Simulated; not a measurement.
# BeAu2S2: what a guessed cell relaxes into, part 4 of 4

Aim: relax a trial structure of BeAu2S2 and see where it ends.

DFT PBE, scalar-relativistic, plane waves, PAW. The steps go on from the part before.

## (7) Changing settings: hubbard.sites [{species: Au, l: d, u_eff: 1.0}], hubbard.double_counting fll

The input, input.yaml:

```yaml
crystal:
  lattice:
    - [4.3384255537, 0.0, 0.0]
    - [-2.1692127769, 3.757186742, 0.0]
    - [0.0, 0.0, 7.4885044451]
  atoms:
    - { symbol: Be, position: [0.0, 0.0, 0.874972923] }
    - { symbol: S, position: [0.3333333333, 0.6666666667, 0.8750454874] }
    - { symbol: S, position: [0.6666666667, 0.3333333333, 0.8750454874] }
    - { symbol: Au, position: [0.3333333333, 0.6666666667, 0.3749425661] }
    - { symbol: Au, position: [0.6666666667, 0.3333333333, 0.3749425661] }
basis:
  ecutwfc: 420
kpoints:
  mp_grid: { grid: [12, 12, 6] }
hamiltonian:
  xc: pbe
  hubbard: { sites: [{ species: Au, l: d, u_eff: 1.0 }], double_counting: fll }
scf:
  occupations: { method: gaussian, width: 0.1 }
output:
  forces: true
  eigenvalues: true
  stress: true
```

On the command line:

```console
$ dft run input.yaml --threads 1 --pin off --max-ram 2560MiB --backend cpu --events-out ev --progress --plain --runs-dir out
```

What it wrote, cut to the lines that bear on the results:

```text
Warning: RAYON_NUM_THREADS=1 ignored (pool sized by the plan → 1); use --threads N
Be: projections on atomic orbitals take those of the free atom [He] 2s2, of charge +0.00 (hamiltonian.pseudopotentials.projection_atoms); the dataset's partial waves leave at most 1.1e-9 of an orbital's norm unspanned inside its sphere
[...]
  atom   2  S      0.00000000    -0.00000000    -0.00056521
  atom   3  S     -0.00000000     0.00000000    -0.00056521
  atom   4  Au    -0.00000000    -0.00000000     0.00020602
  atom   5  Au     0.00000000     0.00000000     0.00020602
[...]
--- Stress (GPa, compression-positive) ---
        0.565007       0.000000      -0.000000
        0.000000       0.565007      -0.000000
       -0.000000      -0.000000      -0.045004
  P = ⅓ Tr σ = 0.3617 GPa (3.617 kbar)
--- Band table (eV; the first three rows and the last of 76) ---
[...]
Occupation matrices written to <dir>
```

Wall time 29 s (1 thread of Arm Neoverse V2, shared host); peak memory 0.57 GiB.

| run | ending | energy change | pressure (GPa) | gap (eV) | force (eV/Å) | cycles | time |
| --- | --- | --- | --- | --- | --- | --- | --- |
| step 6 | converged | 0 | 0.0 | 0.00 | 0.00 | - | 4.7 min |
| variant | converged | +50.2 meV/atom (U changed: no physical gain or loss) | 0.4 | 0.00 | 0.00 | 8 | 29 s |

Changing the Hubbard U moves the energy by +50.2 meV/atom, and the pressure goes from 0.0 to 0.4 GPa. The U term adds an energy of its own, so the shift says nothing about which run is better.

## (8) Outcome

This closing draws on all 4 parts. Changes of volume or cell count from the first structure of part 1.

```
                              quantity                                                                       value
symmetry at the end (tolerance 0.05 Å)                                                space group P6/mmm (No. 191)
                     conventional cell  a = 4.338 Å, b = 4.338 Å, c = 7.489 Å, α = 90.00°, β = 90.00°, γ = 120.00°
                                volume                                                               24.41 Å³/atom
              energy over the elements                                                               +0.75 eV/atom
                       gap on the mesh                                                                none (metal)
```

In words: The symmetry goes from space group P6mm (No. 183) to space group P6/mmm (No. 191) (read at 0.05 Å; 0.001 Å gives P6mm (No. 183)), and the volume per atom grows by 9.0 % from the first guess. With a positive formation energy it can't be a ground state. No finished test with a distortion of lower symmetry is shown, so the end may be a saddle point. The runs treat Au without spin-orbit coupling. Layers here are held mostly by dispersion, which this level lacks, so their spacing and the stiffness across them are unreliable there. Other magnetic orders were not searched.
